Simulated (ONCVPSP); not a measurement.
# Pa, ONCV: a sweep of the qcut of the p channel

Aim: generate and test one potential in full, then change the qcut of the p channel and see what happens to hardness, ghosts and transferability.

Program: ONCVPSP 4.0.1. Reference atom: LDA (Perdew-Wang 92), fully relativistic, spherical and spin-unpolarised. All values are calculated.

1 further run of the same task is left out (it didn't finish).

## 1. The atom and the settings

The settings as typed:

```json
{
  "element": "protactinium (Pa, Z = 91)",
  "type": "optimised norm-conserving Vanderbilt (ONCV)",
  "frozen core": "[Xe] 4f14 5d10",
  "valence charge": "13",
  "reference configuration": "5f2 6s2 6p6 6d1 (charge +2)",
  "partial waves": "6s: rc 1.80 bohr, ncon 4, nbas 7, qcut 4 1/bohr, 1 projector; 6p: rc 3.10 bohr, ncon 5, nbas 8, qcut 3.2 1/bohr, 3 projectors, debl 2.8 Ha; 6d: rc 2.70 bohr, ncon 3, nbas 6, qcut 3.7 1/bohr, 2 projectors, debl 0.7 Ha; 5f: rc 2.15 bohr, ncon 4, nbas 9, qcut 9.1 1/bohr, 2 projectors, debl 1.7 Ha",
  "local potential": "polynomial inside 1.30 bohr (lpopt 5, dvloc0 1 Ha)",
  "core correction": "Teter function, fcfact 4.5, rcfact 1.6"
}
```

The outer shells as boxes (Hund's rule for the drawing; the calculation is spin-unpolarised):

```
[Xe] core
4f [↑↓][↑↓][↑↓][↑↓][↑↓][↑↓][↑↓]
5d [↑↓][↑↓][↑↓][↑↓][↑↓]
5f [↑ ][↑ ][  ][  ][  ][  ][  ]
6s [↑↓]
6p [↑↓][↑↓][↑↓]
6d [↑ ][  ][  ][  ][  ]
```

An earlier all-electron run gives the scale for the radii.

All-electron outer shells of the reference configuration (LDA (PZ), scalar-relativistic, ld1.x):

```csv
shell,level (eV),outermost node (bohr),outermost maximum (bohr)
6s,-58.86,0.80,1.39
6p,-35.40,0.91,1.65
5f,-15.32,0.45,1.11
7s,-14.88,1.77,3.24
6d,-14.22,1.10,2.34
7p,-10.04,2.19,4.11
```

## 2. The first potential

The input, Pa.dat:

```
# ATOM AND REFERENCE CONFIGURATION
# atsym  z   nc   nv     iexc    psfile
  Pa 91.00   13    4  -001012      upf
#
#   n    l    f
    1    0    2.00
    2    0    2.00
    2    1    6.00
    3    0    2.00
    3    1    6.00
    3    2   10.00
    4    0    2.00
    4    1    6.00
    4    2   10.00
    4    3   14.00
    5    0    2.00
    5    1    6.00
    5    2   10.00
    5    3    2.00
    6    0    2.00
    6    1    6.00
    6    2    1.00
#
# PSEUDOPOTENTIAL AND OPTIMIZATION
# lmax
    3
#
#   l,   rc,      ep,       ncon, nbas, qcut
    0    1.80    0.00    4    7    4.00
    1    3.10    0.00    5    8    3.20
    2    2.70    0.00    3    6    3.70
    3    2.15    0.00    4    9    9.10
#
# LOCAL POTENTIAL
# lloc, lpopt,  rc(5),   dvloc0
    4    5    1.30    1.00
#
# VANDERBILT-KLEINMAN-BYLANDER PROJECTORs
# l, nproj, debl
    0    1    3.50
    1    3    2.80
    2    2    0.70
    3    2    1.70
#
# MODEL CORE CHARGE
# icmod, fcfact, rcfact
    3    4.50    1.60
#
# LOG DERIVATIVE ANALYSIS
# epsh1, epsh2, depsh
   -4.00    5.00    0.02
#
# OUTPUT GRID
# rlmax, drl
    6.00    0.01
#
# TEST CONFIGURATIONS
# ncnf
    4
# nvcnf
#   n    l    f
    5
    5    3    2.00
    6    0    2.00
    6    1    6.00
    6    2    1.00
    7    0    2.00
#
    5
    5    3    2.00
    6    0    2.00
    6    1    6.00
    6    2    1.00
    7    0    1.00
#
    4
    5    3    2.00
    6    0    2.00
    6    1    6.00
    6    2    0.00
#
    6
    5    3    2.00
    6    0    2.00
    6    1    6.00
    6    2    1.00
    7    0    1.00
    7    1    1.00
#
```

Started as:

```
$ oncvpspr.x < Pa.dat > Pa.out
```

The output, Pa.out (without the consistency checks and plot data):

```text
ONCVPSP  (Optimized Norm-Conservinng Vanderbilt PSeudopotential)
relativistic version 4.0.1

#   n    l    f        energy (Ha)
    1    0    2.00    -4.1424993D+03
    2    0    2.00    -7.7084377D+02
    2    1    6.00    -6.0990943D+02    -7.4308334D+02
    3    0    2.00    -1.9415403D+02
    3    1    6.00    -1.5095669D+02    -1.8154744D+02
    3    2   10.00    -1.2466080D+02    -1.3090447D+02
    4    0    2.00    -4.9407102D+01
    4    1    6.00    -3.5815545D+01    -4.3754991D+01
    4    2   10.00    -2.5322497D+01    -2.6786459D+01
    4    3   14.00    -1.3077599D+01    -1.3455026D+01
    5    0    2.00    -1.1254711D+01
    5    1    6.00    -7.2191242D+00    -9.0789467D+00
    5    2   10.00    -3.7693068D+00    -4.0429598D+00
    5    3    2.00    -5.4612402D-01    -5.7279534D-01
    6    0    2.00    -2.1524926D+00
    6    1    6.00    -1.2224344D+00    -1.5285307D+00
    6    2    1.00    -5.1225290D-01    -5.3600223D-01

Reference configufation results
  iterations    23
  all-electron total energy (Ha)   -2.72875239D+04

Begin loop to  construct optimized pseudo wave functions
and semi-local pseudopoentials for all angular momenta

Calculating optimized projector #   1

 for l=   0

    Fraction of norm inside rc  0.750203
    Optimizing pswf for qcut=   4.00 a_B^-1,  ecut=   8.00 Ha
    Residual kinetic energy error=  1.64D-02 Ha

    Energy error per electron        Cutoff
         Ha          eV             Ha
         0.01000     0.27211        9.70
         0.00100     0.02721       33.21
         0.00010     0.00272       40.06
         0.00001     0.00027       56.84

WARNING wellstate: moderately localized bound state found for n= 7 l=  1
WARNING scattering state with energy  0.05000000
WARNING will be used for the first projector

   Wellstate for l =  1  n =  8 kap= -2
     eigenvalue =   0.0500
     asymptotic potential =   0.5500
     half-point radius =  7.7422

   Wellstate for l =  1  n = 10 kap= -2
     eigenvalue =   2.8500
     asymptotic potential =   3.3500
     half-point radius =  5.1399

Calculating optimized projector #   1

 for l=   1

    Fraction of norm inside rc  0.952049
    Optimizing pswf for qcut=   3.20 a_B^-1,  ecut=   5.12 Ha
    Residual kinetic energy error=  8.95D-05 Ha

    Energy error per electron        Cutoff
         Ha          eV             Ha
         0.01000     0.27211        3.12
         0.00100     0.02721        3.99
         0.00010     0.00272        5.79
         0.00001     0.00027       18.75

Calculating optimized projector #   2

 for l=   1

    Fraction of norm inside rc  0.128442
    Optimizing pswf for qcut=   3.20 a_B^-1,  ecut=   5.12 Ha
    Residual kinetic energy error=  2.58D-04 Ha

    Energy error per electron        Cutoff
         Ha          eV             Ha
         0.01000     0.27211        2.87
         0.00100     0.02721        3.93
         0.00010     0.00272       10.77
         0.00001     0.00027       23.05

Calculating optimized projector #   3

 for l=   1

    Fraction of norm inside rc  0.119160
    Optimizing pswf for qcut=   3.20 a_B^-1,  ecut=   5.12 Ha
    Residual kinetic energy error=  2.37D-02 Ha

    Energy error per electron        Cutoff
         Ha          eV             Ha
         0.01000     0.27211        6.70
         0.00100     0.02721       16.36
         0.00010     0.00272       31.43
         0.00001     0.00027       36.03

   Wellstate for l =  1  n =  8 kap=  1
     eigenvalue =   1.2715

   Wellstate for l =  1  n = 10 kap=  1
     eigenvalue =   2.8063

Calculating optimized projector #   1

 for l=   1

    Fraction of norm inside rc  0.982130
    Optimizing pswf for qcut=   3.20 a_B^-1,  ecut=   5.12 Ha
    Residual kinetic energy error=  1.19D-03 Ha

    Energy error per electron        Cutoff
         Ha          eV             Ha
         0.01000     0.27211        3.97
         0.00100     0.02721        5.52
         0.00010     0.00272       14.16
         0.00001     0.00027       18.69

Calculating optimized projector #   2

 for l=   1

    Fraction of norm inside rc  0.160189
    Optimizing pswf for qcut=   3.20 a_B^-1,  ecut=   5.12 Ha
    Residual kinetic energy error=  5.86D-04 Ha

    Energy error per electron        Cutoff
         Ha          eV             Ha
         0.01000     0.27211        3.61
         0.00100     0.02721        4.90
         0.00010     0.00272        6.68
         0.00001     0.00027       14.89

Calculating optimized projector #   3

 for l=   1

    Fraction of norm inside rc  0.142095
    Optimizing pswf for qcut=   3.20 a_B^-1,  ecut=   5.12 Ha
    Residual kinetic energy error=  5.46D-02 Ha

    Energy error per electron        Cutoff
         Ha          eV             Ha
         0.01000     0.27211        5.78
         0.00100     0.02721        9.90
         0.00010     0.00272       29.60
         0.00001     0.00027       35.00

   Wellstate for l =  2  n =  7 kap= -3
     eigenvalue =   0.1877
     asymptotic potential =   0.6877
     half-point radius =  4.6184

Calculating optimized projector #   1

 for l=   2

    Fraction of norm inside rc  0.496752
    Optimizing pswf for qcut=   3.70 a_B^-1,  ecut=   6.85 Ha
    Residual kinetic energy error=  6.71D-06 Ha

    Energy error per electron        Cutoff
         Ha          eV             Ha
         0.01000     0.27211        3.22
         0.00100     0.02721        4.36
         0.00010     0.00272        5.27
         0.00001     0.00027        6.66

Calculating optimized projector #   2

 for l=   2

    Fraction of norm inside rc  0.216374
    Optimizing pswf for qcut=   3.70 a_B^-1,  ecut=   6.85 Ha
    Residual kinetic energy error=  2.05D-05 Ha

    Energy error per electron        Cutoff
         Ha          eV             Ha
         0.01000     0.27211        3.54
         0.00100     0.02721        4.65
         0.00010     0.00272        5.69
         0.00001     0.00027       10.14

   Wellstate for l =  2  n =  7 kap=  2
     eigenvalue =   0.1640

Calculating optimized projector #   1

 for l=   2

    Fraction of norm inside rc  0.538700
    Optimizing pswf for qcut=   3.70 a_B^-1,  ecut=   6.85 Ha
    Residual kinetic energy error=  5.85D-06 Ha

    Energy error per electron        Cutoff
         Ha          eV             Ha
         0.01000     0.27211        3.48
         0.00100     0.02721        4.71
         0.00010     0.00272        5.70
         0.00001     0.00027        7.15

Calculating optimized projector #   2

 for l=   2

    Fraction of norm inside rc  0.213366
    Optimizing pswf for qcut=   3.70 a_B^-1,  ecut=   6.85 Ha
    Residual kinetic energy error=  2.70D-05 Ha

    Energy error per electron        Cutoff
         Ha          eV             Ha
         0.01000     0.27211        3.80
         0.00100     0.02721        5.01
         0.00010     0.00272        6.24
         0.00001     0.00027        9.71

   Wellstate for l =  3  n =  7 kap= -4
     eigenvalue =   1.1539
     asymptotic potential =   1.6539
     half-point radius =  4.2846

Calculating optimized projector #   1

 for l=   3

    Fraction of norm inside rc  0.817094
[... 284 lines left out ...]

ea(ii),et,emin,emax -5.460309E-01 -6.006340E-01 -6.006340E-01 -6.006340E-01
run_config_r: WARNING for fully non-local PS atom,
 WARNING no output for configuration 3

Test configuration 3

   n   l kap    f        eae           eps        diff
   1   0  -1  2.0000-4142.84796981
   2   0  -1  2.0000 -771.19370304
   2   1  -2  4.0000 -610.25937694
   2   1   1  2.0000 -743.43323488
   3   0  -1  2.0000 -194.50209214
   3   1  -2  4.0000 -151.30467788
   3   1   1  2.0000 -181.89561032
   3   2  -3  6.0000 -125.00913283
   3   2   2  4.0000 -131.25288223
   4   0  -1  2.0000  -49.75456625
   4   1  -2  4.0000  -36.16292688
   4   1   1  2.0000  -44.10246543
   4   2  -3  6.0000  -25.66988691
   4   2   2  4.0000  -27.13388294
   4   3  -4  8.0000  -13.42483287
   4   3   3  6.0000  -13.80227476
   5   0  -1  2.0000  -11.60085945
   5   1  -2  4.0000   -7.56502236
   5   1   1  2.0000   -9.42502447
   5   2  -3  6.0000   -4.11515006
   5   2   2  4.0000   -4.38882654
   5   3  -4  1.1429   -0.88199686   -0.88159984    3.97E-04
   5   3   3  0.8571   -0.90977536   -0.90927025    5.05E-04
   6   0  -1  2.0000   -2.49484974   -2.49470177    1.48E-04
   6   1  -2  4.0000   -1.55231127   -1.55329874   -9.87E-04
   6   1   1  2.0000   -1.86619960   -1.86641113   -2.12E-04
   6   2  -3  0.0000   -0.79862678   -0.79862678    0.00E+00
   6   2   2  0.0000   -0.82750907   -0.82750907    0.00E+00

    Total energies and differences
      AE_ref= -2.72875239E+04  AE_tst= -2.72868602E+04  dif=  6.64E-01
      PS_ref= -4.33916365E+01  PS_tst= -4.27273736E+01  dif=  6.64E-01
      PSP excitation error= -6.08E-04

Test configuration 4

psatom_r: WARNING lschvkbb convergence error n,l,kap,iter=   2   0  -1

ea(ii),et,emin,emax -5.460309E-01 -6.006340E-01 -6.006340E-01 -6.006340E-01

psatom_r: WARNING lschvkbb convergence error n,l,kap,iter=   2   0  -1

ea(ii),et,emin,emax -5.460309E-01 -6.006340E-01 -6.006340E-01 -6.006340E-01

psatom_r: WARNING lschvkbb convergence error n,l,kap,iter=   2   0  -1

ea(ii),et,emin,emax -5.460309E-01 -6.006340E-01 -6.006340E-01 -6.006340E-01

psatom_r: WARNING lschvkbb convergence error n,l,kap,iter=   2   0  -1

ea(ii),et,emin,emax -5.460309E-01 -6.006340E-01 -6.006340E-01 -6.006340E-01

psatom_r: WARNING lschvkbb convergence error n,l,kap,iter=   2   0  -1

ea(ii),et,emin,emax -5.460309E-01 -6.006340E-01 -6.006340E-01 -6.006340E-01

psatom_r: WARNING lschvkbb convergence error n,l,kap,iter=   2   0  -1

ea(ii),et,emin,emax -5.460309E-01 -6.006340E-01 -6.006340E-01 -6.006340E-01

psatom_r: WARNING lschvkbb convergence error n,l,kap,iter=   2   0  -1

ea(ii),et,emin,emax -5.460309E-01 -6.006340E-01 -6.006340E-01 -6.006340E-01

psatom_r: WARNING lschvkbb convergence error n,l,kap,iter=   2   0  -1

	
ea(ii),et,emin,emax -5.460309E-01 -6.006340E-01 -6.006340E-01 -6.006340E-01

psatom_r: WARNING lschvkbb convergence error n,l,kap,iter=   2   0  -1

ea(ii),et,emin,emax -5.460309E-01 -6.006340E-01 -6.006340E-01 -6.006340E-01

psatom_r: WARNING lschvkbb convergence error n,l,kap,iter=   2   0  -1

ea(ii),et,emin,emax -5.460309E-01 -6.006340E-01 -6.006340E-01 -6.006340E-01

psatom_r: WARNING lschvkbb convergence error n,l,kap,iter=   2   0  -1

ea(ii),et,emin,emax -5.460309E-01 -6.006340E-01 -6.006340E-01 -6.006340E-01

psatom_r: WARNING lschvkbb convergence error n,l,kap,iter=   2   0  -1

ea(ii),et,emin,emax -5.460309E-01 -6.006340E-01 -6.006340E-01 -6.006340E-01

psatom_r: WARNING lschvkbb convergence error n,l,kap,iter=   2   0  -1

ea(ii),et,emin,emax -5.460309E-01 -6.006340E-01 -6.006340E-01 -6.006340E-01

psatom_r: WARNING lschvkbb convergence error n,l,kap,iter=   2   0  -1

ea(ii),et,emin,emax -5.460309E-01 -6.006340E-01 -6.006340E-01 -6.006340E-01

psatom_r: WARNING lschvkbb convergence error n,l,kap,iter=   2   0  -1

ea(ii),et,emin,emax -5.460309E-01 -6.006340E-01 -6.006340E-01 -6.006340E-01

psatom_r: WARNING lschvkbb convergence error n,l,kap,iter=   2   0  -1

ea(ii),et,emin,emax -5.460309E-01 -6.006340E-01 -6.006340E-01 -6.006340E-01

psatom_r: WARNING lschvkbb convergence error n,l,kap,iter=   2   0  -1

ea(ii),et,emin,emax -5.460309E-01 -6.006340E-01 -6.006340E-01 -6.006340E-01

psatom_r: WARNING lschvkbb convergence error n,l,kap,iter=   2   0  -1

ea(ii),et,emin,emax -5.460309E-01 -6.006340E-01 -6.006340E-01 -6.006340E-01

psatom_r: WARNING lschvkbb convergence error n,l,kap,iter=   2   0  -1

ea(ii),et,emin,emax -5.460309E-01 -6.006340E-01 -6.006340E-01 -6.006340E-01

psatom_r: WARNING lschvkbb convergence error n,l,kap,iter=   2   0  -1

ea(ii),et,emin,emax -5.460309E-01 -6.006340E-01 -6.006340E-01 -6.006340E-01

psatom_r: WARNING lschvkbb convergence error n,l,kap,iter=   2   0  -1

ea(ii),et,emin,emax -5.460309E-01 -6.006340E-01 -6.006340E-01 -6.006340E-01

psatom_r: WARNING lschvkbb convergence error n,l,kap,iter=   2   0  -1

ea(ii),et,emin,emax -5.460309E-01 -6.006340E-01 -6.006340E-01 -6.006340E-01

psatom_r: WARNING lschvkbb convergence error n,l,kap,iter=   2   0  -1

ea(ii),et,emin,emax -5.460309E-01 -6.006340E-01 -6.006340E-01 -6.006340E-01

psatom_r: WARNING lschvkbb convergence error n,l,kap,iter=   2   0  -1

ea(ii),et,emin,emax -5.460309E-01 -6.006340E-01 -6.006340E-01 -6.006340E-01

psatom_r: WARNING lschvkbb convergence error n,l,kap,iter=   2   0  -1

ea(ii),et,emin,emax -5.460309E-01 -6.006340E-01 -6.006340E-01 -6.006340E-01

psatom_r: WARNING lschvkbb convergence error n,l,kap,iter=   2   0  -1

ea(ii),et,emin,emax -5.460309E-01 -6.006340E-01 -6.006340E-01 -6.006340E-01

psatom_r: WARNING lschvkbb convergence error n,l,kap,iter=   2   0  -1

ea(ii),et,emin,emax -5.460309E-01 -6.006340E-01 -6.006340E-01 -6.006340E-01

psatom_r: WARNING lschvkbb convergence error n,l,kap,iter=   2   0  -1

ea(ii),et,emin,emax -5.460309E-01 -6.006340E-01 -6.006340E-01 -6.006340E-01

psatom_r: WARNING lschvkbb convergence error n,l,kap,iter=   2   0  -1

ea(ii),et,emin,emax -5.460309E-01 -6.006340E-01 -6.006340E-01 -6.006340E-01

psatom_r: WARNING lschvkbb convergence error n,l,kap,iter=   2   0  -1

ea(ii),et,emin,emax -5.460309E-01 -6.006340E-01 -6.006340E-01 -6.006340E-01

psatom_r: WARNING lschvkbb convergence error n,l,kap,iter=   2   0  -1

 
ea(ii),et,emin,emax -5.460309E-01 -6.006340E-01 -6.006340E-01 -6.006340E-01

psatom_r: WARNING lschvkbb convergence error n,l,kap,iter=   2   0  -1

!
ea(ii),et,emin,emax -5.460309E-01 -6.006340E-01 -6.006340E-01 -6.006340E-01

psatom_r: WARNING lschvkbb convergence error n,l,kap,iter=   2   0  -1

"
ea(ii),et,emin,emax -5.460309E-01 -5.965320E-01 -5.965320E-01 -5.965320E-01

psatom_r: WARNING lschvkbb convergence error n,l,kap,iter=   2   0  -1

#
ea(ii),et,emin,emax -5.460309E-01 -5.717635E-01 -5.717635E-01 -5.717635E-01

psatom_r: WARNING lschvkbb convergence error n,l,kap,iter=   2   0  -1

$
ea(ii),et,emin,emax -5.460309E-01 -5.471497E-01 -5.471497E-01 -5.471497E-01

psatom_r: WARNING lschvkbb convergence error n,l,kap,iter=   2   0  -1

%
ea(ii),et,emin,emax -5.460309E-01 -5.226986E-01 -5.226986E-01 -5.226986E-01

psatom_r: WARNING lschvkbb convergence error n,l,kap,iter=   2   0  -1

&
ea(ii),et,emin,emax -5.460309E-01 -4.984196E-01 -4.984196E-01 -4.984196E-01

psatom_r: WARNING lschvkbb convergence error n,l,kap,iter=   2   0  -1

'
ea(ii),et,emin,emax -5.460309E-01 -4.914278E-01 -4.914278E-01 -4.914278E-01

psatom_r: WARNING lschvkbb convergence error n,l,kap,iter=   2   0  -1

(
ea(ii),et,emin,emax -5.460309E-01 -4.914278E-01 -4.914278E-01 -4.914278E-01

psatom_r: WARNING lschvkbb convergence error n,l,kap,iter=   4   3  -4

)
ea(ii),et,emin,emax -9.094829E-02 -8.185346E-02 -8.185346E-02 -8.185346E-02

psatom_r: WARNING lschvkbb convergence error n,l,kap,iter=   2   0  -1

)
ea(ii),et,emin,emax -5.460309E-01 -4.914278E-01 -4.914278E-01 -4.914278E-01

psatom_r: WARNING lschvkbb convergence error n,l,kap,iter=   4   3  -4

*
ea(ii),et,emin,emax -9.094829E-02 -8.185346E-02 -8.185346E-02 -8.185346E-02

psatom_r: WARNING lschvkbb convergence error n,l,kap,iter=   1   0  -1

*
ea(ii),et,emin,emax -1.663317E+00 -1.496985E+00 -1.496985E+00 -1.496985E+00

psatom_r: WARNING lschvkbb convergence error n,l,kap,iter=   2   1  -2

*
ea(ii),et,emin,emax -7.949533E-01 -7.154580E-01 -7.154580E-01 -7.154580E-01

psatom_r: WARNING lschvkbb convergence error n,l,kap,iter=   3   2  -3

*
ea(ii),et,emin,emax -1.741110E-01 -1.566999E-01 -1.566999E-01 -1.566999E-01

psatom_r: WARNING lschvkbb convergence error n,l,kap,iter=   2   0  -1

*
ea(ii),et,emin,emax -5.460309E-01 -4.914278E-01 -4.914278E-01 -4.914278E-01

psatom_r: WARNING lschvkbb convergence error n,l,kap,iter=   3   1  -2

*
ea(ii),et,emin,emax -1.170964E-01 -1.053868E-01 -1.053868E-01 -1.053868E-01
run_config_r: WARNING for fully non-local PS atom,
 WARNING no output for configuration 5
```

Run time: 7.8 s. Hardware: 1 thread, shared host.

The projector energies used in the p channel were -1.222, 0.050, 2.850 Ha (j = l + 1/2); the program set a typed value aside.

Densities times 4π (e/bohr³); a dash where the program caps the true core:

```tsv
r (bohr)	pseudo valence	true core	model core
0.155	0.2405	–	18.86
0.465	1.335	–	16.25
0.775	3.404	–	12.01
1.085	4.426	11.75	7.537
1.395	3.63	2.013	3.953
1.705	2.285	0.3248	1.684
2.015	1.265	0.05223	0.5545
2.325	0.645	0.008473	0.128
2.635	0.3137	0.001389	0.01606
2.945	0.152	0.0002299	0.0002628
3.255	0.07527	3.836e-05	0.0003377
3.565	0.03837	6.462e-06	0.0002718
3.875	0.02015	1.089e-06	2.655e-05
```

## 3. The configuration tests of the same run

3 tests gave no usable energy difference (5f2 6s2 6p6 6d1 7s2; 5f2 6s2 6p6 6d1 7s1; 5f2 6s2 6p6 6d1 7s1 7p1).

Energies count from the reference configuration 5f2 6s2 6p6 6d1; the error is all-electron less pseudo.

```csv
valence configuration,charge,ΔE all-electron (eV),error AE − PS (meV)
5f2 6s2 6p6 6d0,+3,18.059,-17
```

## 4. Does it scatter like the atom?

Taken from the files of the generation run. The phase is arctan(r·R′/R) of the radial function R, unwrapped, with energies in Ha. A pole is an energy at which the radial function vanishes at the test radius. The pseudo phase is shifted by a multiple of π to meet the all-electron one at the reference energy. Levels narrower than the energy grid can be missing from the poles. n/a: a narrow level or a reset projector energy made the automatic matching unsafe. The last column is the largest difference on the grid between −0.5 and +0.5 Ha.

```tsv
channel	radius (bohr)	reference (Ha)	poles AE	poles PS	window around the reference with phases within 0.05 rad (Ha)	largest difference near zero (rad)
s	1.82	-2.15	-0.75	-0.80, 4.75	below 0.6	0.032
p3/2	3.14	-1.22	-1.10, 1.55	-1.10, 1.55	the whole range	0.000
p1/2	3.14	-1.53	-1.47, 1.12, 4.97	-1.47, 1.12, 3.52	below 3.5	0.000
d5/2	2.74	-0.51	0.31, 4.26	0.31, 2.06, 4.66	n/a	n/a
d3/2	2.74	-0.54	0.22, 4.10	0.22, 2.33, 4.59	below 1.4	0.000
f7/2	2.18	-0.55	-0.20, 4.11	-0.20, 4.12	the whole range	0.000
f5/2	2.18	-0.57	-0.25, 4.04	-0.25, 4.06	the whole range	0.000
```

Phases (rad) along the scan:

```tsv
E (Ha)	s AE	s PS	p3/2 AE	p3/2 PS
-3.98	1.001	0.997	1.425	1.425
-3.50	0.707	0.698	1.409	1.409
-3.02	-0.044	-0.056	1.388	1.388
-2.54	-0.909	-0.911	1.356	1.356
-2.06	-1.271	-1.271	1.293	1.293
-1.58	-1.431	-1.432	1.052	1.052
-1.10	-1.522	-1.526	-1.574	-1.574
-0.62	-1.587	-1.595	-1.892	-1.892
-0.14	-1.639	-1.655	-2.674	-2.674
0.34	-1.689	-1.721	-4.289	-4.289
0.82	-1.743	-1.808	-4.572	-4.572
1.30	-1.810	-1.967	-4.675	-4.675
1.78	-1.907	-2.417	-4.744	-4.744
2.26	-2.074	-3.719	-4.818	-4.818
2.74	-2.433	-4.325	-4.965	-4.964
3.22	-3.223	-4.512	-6.011	-6.002
3.70	-3.949	-4.602	-7.551	-7.547
4.18	-4.263	-4.660	-7.723	-7.721
4.66	-4.410	-4.705	-7.788	-7.785
```

## 5. Convergence and ghost test

Read off the output, the cutoffs (Ha) at which the residual kinetic energy of the hardest occupied pseudo-wave falls to 1 and 0.1 mHa per electron: 33 Ha and 40 Ha.

The program's own ghost test: GHOST(-) flagged for s at -181.8 eV; GHOST(+) flagged for p3/2 at 71.1 eV, d5/2 at 57.7 eV, p1/2 at 96.5 eV, d3/2 at 63.9 eV.

Cutoff (Ha) at which the first wave of each channel reaches a given error (Ha per electron):

```tsv
error	s	p	d	f
1.0e-02	9.7	3.1	3.2	24.0
3.2e-03	26.7	3.5	3.8	26.5
1.0e-03	33.2	4.0	4.4	28.8
3.2e-04	37.1	4.5	4.8	30.7
1.0e-04	40.1	5.8	5.3	32.5
3.2e-05	44.9	15.4	5.7	34.0
1.0e-05	56.8	18.8	6.7	35.7
```

(Continued in part 2 of 2.)
